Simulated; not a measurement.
# GeMo: from a guess to a relaxed structure, part 2 of 2

Aim: relax a trial structure of GeMo and see where it ends.

DFT PBE, scalar-relativistic, plane waves, PAW. Earlier steps stand in the parts before.

### Step 4. Spin check on a coarse mesh

File input.yaml:

```yaml
crystal:
  lattice:
    - [0.0, 2.569523063, 2.569523063]
    - [2.569523063, 0.0, 2.569523063]
    - [2.569523063, 2.569523063, 0.0]
  atoms:
    - { symbol: Ge, position: [0.0, 0.0, 0.0] }
    - { symbol: Mo, position: [0.5, 0.5, 0.5], spin: 1.0 }
basis:
  ecutwfc: 420
kpoints:
  mp_grid: { grid: [6, 6, 6] }
hamiltonian:
  xc: pbe
scf:
  occupations: { method: gaussian, width: 0.1 }
  lower_state_search: "off"
output:
  forces: true
  stress: true
  eigenvalues: true
  populations: true
magnetization:
  spin_polarized: true
```

Run with:

```sh
dft run input.yaml --threads 1 --pin off --max-ram 2560MiB --backend cpu --events-out ev --progress --plain --runs-dir out
```

Log:

```text
[... 60 lines left out ...]
SCF 1 converged in 25 iterations: F = -9250.111398 eV  dr2 = 1.41e-12
SCF converged after 25 iterations
Magnetization: -0.0000 μB (14.0000 up, 14.0000 down)
Absolute magnetization: 0.0000 μB (∫|ρ↑−ρ↓|, with the PAW one-centre terms)
Spin contamination: 0.0000 ħ² per cell (⟨S²⟩ above its minimum at these occupations)
Per-site moments (μB) at R_I (Å): [(5.514915065042332e-7, 1.0599282634875), (-2.8818545398005923e-5, 1.0599282634875)]
Free energy (F): -9250.111398 eV
Harris-Foulkes:  -9250.111398 eV  (|F-HF|=3.64e-12)
Internal energy: -9250.095949 eV  (E = F + TS)
E sigma→0 (E₀):  -9250.103674 eV
Entropy (-TS):   -0.015450 eV (-7.725 meV/atom)
Fermi energy:    15.808392 eV
--- Per-component energies (eV) ---
  E_band       = -174.238946
  E_kinetic    = 554.207530
  E_local      = -3000.480926  (includes V_loc(G=0)·N_el)
  E_nonlocal   = 563.684323
  E_hartree    = 1229.830873
  E_xc         = -259.075620
  E_vxc        = -293.696669  (∫ρ·V_xc dr)
  E_paw        = -5221.812173  (= ΣΔE_a)
  E_vpaw       = -457.615472  (= ΣTr[D̂ρ^β])
  E_aug_tail   = 0.000474  (compensation charges beyond the density's cutoff)
  E_ewald      = -3116.450429
  E_smearing   = -0.015450  (= −TS)
  E_closure    = 0.000000  (closes the sum)
  Σ components = -9250.111398   (vs F -9250.111398, Δ=0.00e0)
--- Forces (eV/Å), atoms counted from 1 ---
  atom   1  Ge    -0.00000000     0.00000000     0.00000000
  atom   2  Mo     0.00000000    -0.00000000    -0.00000000
  max |Σ_I F_I| component: 4.06e-29 eV/Å
--- Stress (GPa, compression-positive) ---
       -0.013689       0.000000      -0.000000
        0.000000      -0.013689      -0.000000
       -0.000000      -0.000000      -0.013689
  P = ⅓ Tr σ = -0.0137 GPa (-0.137 kbar)
--- Band table (eV; the first three rows and the last of 32) ---
  k-point 0 ↑: bands = ["-45.2607", "-19.3422", "-19.3422", "-19.3422", "-8.6159", "-8.6159", "-8.5639", "-8.5639", "-8.5639", "4.2885", "14.3360", "14.3360", "14.3360", "14.9420", "14.9420", "18.5482", "18.5482", "18.5482", "24.3487"]
  k-point 1 ↑: bands = ["-45.2583", "-19.3752", "-19.3485", "-19.3485", "-8.6058", "-8.6058", "-8.5615", "-8.5600", "-8.5600", "4.7900", "13.4806", "13.8676", "13.8676", "14.8151", "14.8151", "17.6432", "20.0262", "20.0262", "24.5049"]
  k-point 2 ↑: bands = ["-45.2536", "-19.4405", "-19.3610", "-19.3610", "-8.5859", "-8.5859", "-8.5565", "-8.5521", "-8.5521", "6.1527", "11.3583", "12.7700", "12.7700", "15.6133", "15.6133", "17.1767", "22.2295", "22.4700", "22.4700"]
  k-point 15 ↓: bands = ["-45.2484", "-19.4391", "-19.4055", "-19.3948", "-8.6064", "-8.5889", "-8.5641", "-8.5461", "-8.5384", "6.8990", "12.0451", "12.3372", "13.0024", "16.5063", "16.7003", "16.8889", "17.4002", "18.5712", "24.5448"]
--- Löwdin populations: 2 sites ---
  site symbol       q [e]    m [muB]
     0     Ge     14.0930     0.0000
     1     Mo     13.8510    -0.0000
  spilling = 0.001998 (of n_electrons = 28.000000)
```

Run time: 1.5 s. Hardware: 1 thread of AMD EPYC 9R45 (Zen 5), shared host; peak memory 0.35 GiB.

By site:

| atom | Löwdin electrons |
| --- | --- |
| Ge1 | 14.09 |
| Mo2 | 13.85 |

The same cell is solved with trial moments on Mo. The largest site moment that stays is 0.00 μB and the cell's total 0.00 μB. The workflow keeps spin only above 0.25 μB on a site, so the next run goes without spin.

### Step 5. Full relaxation

The end of the coarse run is made exact in the group found at a tolerance of 0.06 Å and reduced to its primitive cell.

File input.yaml:

```yaml
crystal:
  lattice:
    - [0.0, 2.569523063, 2.569523063]
    - [2.569523063, 0.0, 2.569523063]
    - [2.569523063, 2.569523063, 0.0]
  atoms:
    - { symbol: Ge, position: [0.0, 0.0, 0.0] }
    - { symbol: Mo, position: [0.5, 0.5, 0.5] }
basis:
  ecutwfc: 420
kpoints:
  mp_grid: { grid: [18, 18, 18] }
hamiltonian:
  xc: pbe
scf:
  occupations: { method: gaussian, width: 0.1 }
output:
  forces: true
  stress: true
  eigenvalues: true
relax:
  adjacent_minimum: "off"
  f_tol: 0.01
  max_steps: 80
  cell: { stress_tol: 0.05 }
```

Run with:

```sh
dft run input.yaml --threads 1 --pin off --max-ram 2560MiB --backend cpu --events-out ev --progress --plain --runs-dir out
```

Log:

```text
Warning: RAYON_NUM_THREADS=1 ignored (pool sized by the plan → 1); use --threads N
Engine: dft, x86_64-unknown-linux-gnu
Pseudopotentials: kind: paw
Pseudopotential: Ge, paw, valence charge 14, recommended cutoff 420 eV (normal), Ge.paw
Pseudopotential: Mo, paw, valence charge 14, recommended cutoff 420 eV (normal), Mo.paw
Functional definition: PBE
  parameter kappa = 0.804
  parameter beta = 0.06672455060314922
  exchange = pbe_x(kappa = kappa, mu = beta*pi^2/3)
  correlation = pbe_c(beta = beta)
Crystal: 2 atoms, lattice volume = 33.930 Å³
Basis set: ecut = 420 eV, 645 PW (Γ), exchange–correlation on 50×50×50 points (8 copies of the dense FFT grid, shifted against one another)
Bands: 18, of which v1, the nominal top of the filled ones, is band 14 counted from 1 (13 counted from 0)
Symmetry: 48 space group operations
Space group: Fm-3m (ITA 225), of the structure as read, at distance tolerance 3.2e-5 Å
k-points: 195 of 5832
Non-local potential: Ge, projectors of the file, l = 0: 2, l = 1: 2, l = 2: 3, l = 3: 1
Non-local potential: Mo, projectors of the file, l = 0: 3, l = 1: 2, l = 2: 2, l = 3: 1
PAW form: soft (Blöchl's): semilocal exchange-correlation on the pseudo side does not see the compensation charge
PAW one-centre angular grid: Ge, 590 points (default); XC on 64 Gauss nodes
PAW one-centre angular grid: Mo, 590 points (default); XC on 64 Gauss nodes
Initial density: superposition of atomic densities (neutral atoms: chi_scale 0, normalization atom), corrected by the library's trained network
Initial wavefunctions: pseudopotential atomic-orbital guess
Functional: x = pbe(κ = 0.804, μ = 0.2195149727645171), c = pbe(β = 0.06672455060314922)
SCF iter   1: F=—  HF=-9250.103972 eV  |F-HF|=—  |Δ(HF+E_count)|=         —  Δρ=3.29e-3  dr2=2.47e-3  ethr=1.77e-3  ⟨swp⟩=5.5  Hψ=17278  notcnv=0
preconditioner: auto → Kerker (q_TF=auto, 2.642 Å⁻¹)  [metal: Δε(μ)=0.007 eV  Ē_g=16.792 eV  σ=0.100 eV  W_gap=0.04  n_scr=14 (ndim 8)  ℏωp=28.5 eV  f_vac=0.000  D(μ)=2.74/eV (n_scr^D=26)]
SCF iter   2: F=—  HF=-9250.104079 eV  |F-HF|=—  |Δ(HF+E_count)|=   1.07e-4  Δρ=1.58e-3  dr2=2.97e-4  ethr=8.84e-6  ⟨swp⟩=1.5  Hψ=5721  notcnv=0
SCF iter   3: F=—  HF=-9250.104253 eV  |F-HF|=—  |Δ(HF+E_count)|=   1.74e-4  Δρ=5.31e-4  dr2=3.46e-5  ethr=1.06e-6  ⟨swp⟩=2.3  Hψ=4252  notcnv=0
SCF iter   4: F=—  HF=-9250.104292 eV  |F-HF|=—  |Δ(HF+E_count)|=   3.90e-5  Δρ=1.04e-4  dr2=2.45e-6  ethr=1.23e-7  ⟨swp⟩=2.0  Hψ=5344  notcnv=0
SCF iter   5: F=—  HF=-9250.104291 eV  |F-HF|=—  |Δ(HF+E_count)|=   1.20e-6  Δρ=4.72e-5  dr2=3.39e-7  ethr=8.76e-9  ⟨swp⟩=2.0  Hψ=5131  notcnv=0
SCF iter   6: F=-9250.104291 eV  HF=-9250.104291 eV  |F-HF|=5.04e-9  |Δ(HF+E_count)|=   2.78e-7  Δρ=7.40e-6  dr2=1.23e-8  ethr=3.57e-10  ⟨swp⟩=4.2  Hψ=11162  notcnv=0
SCF 1 converged in 6 iterations: F = -9250.104291 eV  dr2 = 1.23e-8
relax step   1: F+E_penalty+E_count = -9250.10429125 eV  Δ(F+E_penalty+E_count) = +0.000e0 eV  max|allowed force component| = 1.154e-28 eV/Å  Δτ_max = 0.0000 Å  P = +0.060 GPa  Ω = 33.930 Å³  (6 SCF iters, dr2 threshold 1.00e-7 eV, accepted)
Crystal: 2 atoms, lattice volume = 33.950 Å³
Initial density: handed on by an earlier stage of this run
Initial wavefunctions: those handed on with the density
iter 1 solved again at ethr=1.50e-9 eV; its pass at ethr=3.10e-3 eV (dr2=4.20e-7 eV) is discarded
SCF iter   1: F=—  HF=-9250.104281 eV  |F-HF|=—  |Δ(HF+E_count)|=         —  Δρ=2.88e-5  dr2=4.02e-7  ethr=1.50e-9  ⟨swp⟩=2.0  Hψ=18783  notcnv=0
preconditioner: auto → Kerker (q_TF=auto, 2.642 Å⁻¹)  [metal: Δε(μ)=0.006 eV  Ē_g=16.787 eV  σ=0.100 eV  W_gap=0.03  n_scr=14 (ndim 8)  ℏωp=28.5 eV  f_vac=0.000  D(μ)=2.76/eV (n_scr^D=26)]
SCF iter   2: F=—  HF=-9250.104288 eV  |F-HF|=—  |Δ(HF+E_count)|=   7.38e-6  Δρ=1.35e-5  dr2=4.37e-8  ethr=1.44e-9  ⟨swp⟩=1.9  Hψ=3868  notcnv=0
SCF iter   3: F=-9250.104288 eV  HF=-9250.104288 eV  |F-HF|=3.64e-10  |Δ(HF+E_count)|=   4.83e-9  Δρ=5.36e-6  dr2=6.41e-9  ethr=3.16e-11  ⟨swp⟩=4.0  Hψ=10825  notcnv=0
SCF 2 converged in 3 iterations: F = -9250.104288 eV  dr2 = 6.41e-9
relax step   2: F+E_penalty+E_count = -9250.10428826 eV  Δ(F+E_penalty+E_count) = +2.989e-6 eV  max|allowed force component| = 4.575e-29 eV/Å  Δτ_max = 0.0000 Å  P = -0.030 GPa  Ω = 33.950 Å³  energy of the carried Pulay correction = -4.739e-6 eV  (3 SCF iters, dr2 threshold 8.86e-9 eV, accepted)
Initial wavefunctions: pseudopotential atomic-orbital guess (no wavefunctions were taken with the density)
iter 1 solved again at ethr=7.38e-9 eV; its pass at ethr=3.10e-3 eV (dr2=2.07e-6 eV) is discarded
SCF iter   1: F=—  HF=-9250.104283 eV  |F-HF|=—  |Δ(HF+E_count)|=         —  Δρ=5.40e-6  dr2=6.85e-9  ethr=7.38e-9  ⟨swp⟩=3.4  Hψ=27597  notcnv=0
SCF iter   2: F=—  HF=-9250.104291 eV  |F-HF|=—  |Δ(HF+E_count)|=   7.43e-6  Δρ=3.28e-6  dr2=2.10e-9  ethr=2.45e-11  ⟨swp⟩=2.1  Hψ=5080  notcnv=0
SCF iter   3: F=—  HF=-9250.104291 eV  |F-HF|=—  |Δ(HF+E_count)|=  6.48e-10  Δρ=1.16e-6  dr2=4.43e-10  ethr=7.49e-12  ⟨swp⟩=2.7  Hψ=6347  notcnv=0
SCF iter   4: F=-9250.104291 eV  HF=-9250.104291 eV  |F-HF|=3.64e-12  |Δ(HF+E_count)|=  6.00e-11  Δρ=2.59e-7  dr2=1.84e-11  ethr=1.00e-12  ⟨swp⟩=4.2  Hψ=16219  notcnv=0
SCF 3 converged in 4 iterations: F = -9250.104291 eV  dr2 = 1.84e-11
relax step   3: F+E_penalty+E_count = -9250.10429086 eV  Δ(F+E_penalty+E_count) = -2.600e-6 eV  max|allowed force component| = 2.945e-29 eV/Å  Δτ_max = 0.0000 Å  P = -0.030 GPa  Ω = 33.950 Å³  stress off target by 3.03e-2 GPa  SCF on the basis re-selected at this cell (its energy is not comparable with the rows above)  (4 SCF iters)
basis re-selected at this cell: Δ(F+E_penalty+E_count) = -2.600e-6 eV, ΔP = +0.000 GPa vs the last step (what re-selecting the basis moved, of the pressure what is left beyond the Pulay correction that the steps carried, after the strain that the cell walked since its last selection, with what the two solves' SCF thresholds leave and, on support functions, any second-order correction that the steps lacked; it is no measure of the basis error at this ecutwfc). This SCF's stress stands 3.03e-2 GPa from its target on what of the cell is left free (relax.cell.stress_tol is 5.00e-2 GPa) and its largest allowed force component is 2.95e-29 eV/Å (relax.f_tol is 1.00e-2 eV/Å): within both
SCF converged after 4 iterations
Free energy (F): -9250.104291 eV
Harris-Foulkes:  -9250.104291 eV  (|F-HF|=3.64e-12)
Internal energy: -9250.090494 eV  (E = F + TS)
E sigma→0 (E₀):  -9250.097392 eV
Entropy (-TS):   -0.013797 eV (-6.898 meV/atom)
Fermi energy:    15.867368 eV
--- Per-component energies (eV) ---
  E_band       = -174.821127
  E_kinetic    = 554.012115
  E_local      = -3000.863447  (includes V_loc(G=0)·N_el)
  E_nonlocal   = 563.622191
  E_hartree    = 1229.832110
  E_xc         = -259.047963
  E_vxc        = -293.659704  (∫ρ·V_xc dr)
  E_paw        = -5221.785418  (= ΣΔE_a)
  E_vpaw       = -457.596863  (= ΣTr[D̂ρ^β])
  E_aug_tail   = 0.000477  (compensation charges beyond the density's cutoff)
  E_ewald      = -3115.860559
  E_smearing   = -0.013797  (= −TS)
  E_closure    = -0.000000  (closes the sum)
  Σ components = -9250.104291   (vs F -9250.104291, Δ=0.00e0)
--- Forces (eV/Å), atoms counted from 1 ---
  atom   1  Ge    -0.00000000     0.00000000    -0.00000000
  atom   2  Mo     0.00000000    -0.00000000    -0.00000000
  max |Σ_I F_I| component: 6.10e-29 eV/Å
--- Stress (GPa, compression-positive) ---
       -0.030266      -0.000000      -0.000000
       -0.000000      -0.030266      -0.000000
       -0.000000       0.000000      -0.030266
  P = ⅓ Tr σ = -0.0303 GPa (-0.303 kbar)
--- Band table (eV; the first three rows and the last of 195) ---
  k-point 0: bands = ["-45.3192", "-19.3970", "-19.3970", "-19.3970", "-8.6114", "-8.6114", "-8.5589", "-8.5589", "-8.5589", "4.2847", "14.3039", "14.3039", "14.3039", "14.9050", "14.9050", "18.5407", "18.5407", "18.5407"]
  k-point 1: bands = ["-45.3189", "-19.4010", "-19.3978", "-19.3978", "-8.6102", "-8.6102", "-8.5586", "-8.5584", "-8.5584", "4.3415", "14.2092", "14.3096", "14.3096", "14.7942", "14.7942", "18.3812", "18.7471", "18.7471"]
  k-point 2: bands = ["-45.3181", "-19.4124", "-19.4000", "-19.4000", "-8.6067", "-8.6067", "-8.5578", "-8.5571", "-8.5571", "4.5102", "13.9247", "14.1975", "14.1975", "14.6688", "14.6688", "18.0133", "19.2834", "19.2834"]
  k-point 194: bands = ["-45.3069", "-19.4825", "-19.4709", "-19.4511", "-8.6018", "-8.5797", "-8.5528", "-8.5466", "-8.5334", "7.0225", "12.0792", "12.1745", "12.5301", "16.6572", "16.7347", "16.8564", "17.4956", "18.5055"]
--- Relaxed structure (2 steps of the walk, 2 accepted, 1 SCFs on fresh bases) ---
  F+E_penalty+E_count = -9250.10429086 eV   max|allowed force component| = 2.945e-29 eV/Å   (the final SCF, on the basis selected at the relaxed cell)
  cell:  # Å, volume = 33.9496 Å³
    - [0.0, 2.5700095048956912, 2.5700095048956912]
    - [2.5700095048956912, -4.458450528783641e-35, 2.5700095048956912]
    - [2.5700095048956912, 2.5700095048956912, 3.8215290246716924e-35]
  atoms:
    - { symbol: Ge, position: [-1.444403263173293e-35, 1.5615170412684247e-35, 7.807585206342125e-36] }
    - { symbol: Mo, position: [0.5, 0.5, 0.5] }
```

Wall time 6.9 s (1 thread of AMD EPYC 9R45 (Zen 5), shared host); peak memory 0.48 GiB.

The steps of the relaxation:

| step | E - E(step 1) (eV/cell) | largest force component (eV/Å) | pressure (GPa) | volume (Å³) |
| --- | --- | --- | --- | --- |
| 1 | 0.0000 | 0.0000 | 0.06 | 33.93 |
| 2 | 0.0000 | 0.0000 | -0.03 | 33.95 |
| 3 | 0.0000 | 0.0000 | -0.03 | 33.95 |

Step 1 is the start. Step 3 repeats the geometry before it on a plane-wave basis chosen anew for that cell, so its energy need not be comparable with the rows above.

Lengths and angles in the start's conventional setting:

|  | before | after | change |
| --- | --- | --- | --- |
| a (Å) | 5.139 | 5.140 | 0.0 % |
| b (Å) | 5.139 | 5.140 | 0.0 % |
| c (Å) | 5.139 | 5.140 | 0.0 % |
| volume (Å³/atom) | 16.97 | 16.97 | +0.1 % |
| shortest distance (Å) | 2.570 | 2.570 | 0.0 % |
| space group (0.01 Å) | Fm-3m | Fm-3m | same |

The run keeps the 48 symmetry operations of the start, so it could not have lowered the symmetry.

### Step 6. Summary of results

What follows sums up all 2 parts. Changes of volume or cell count from the first structure of part 1.

```
                              quantity                                                                      value
symmetry at the end (tolerance 0.05 Å)                                                space group Fm-3m (No. 225)
                     conventional cell  a = 5.140 Å, b = 5.140 Å, c = 5.140 Å, α = 90.00°, β = 90.00°, γ = 90.00°
                                volume                                                              16.97 Å³/atom
              energy over the elements                                                              +0.45 eV/atom
                       gap on the mesh                                                               none (metal)
```

In words: The space group Fm-3m (No. 225) is kept, and the volume per atom shrinks by 21.3 % from the first guess. With a positive formation energy it can't be a ground state. No finished test with a distortion of lower symmetry is shown, so the end may be a saddle point. Other magnetic orders were not searched.
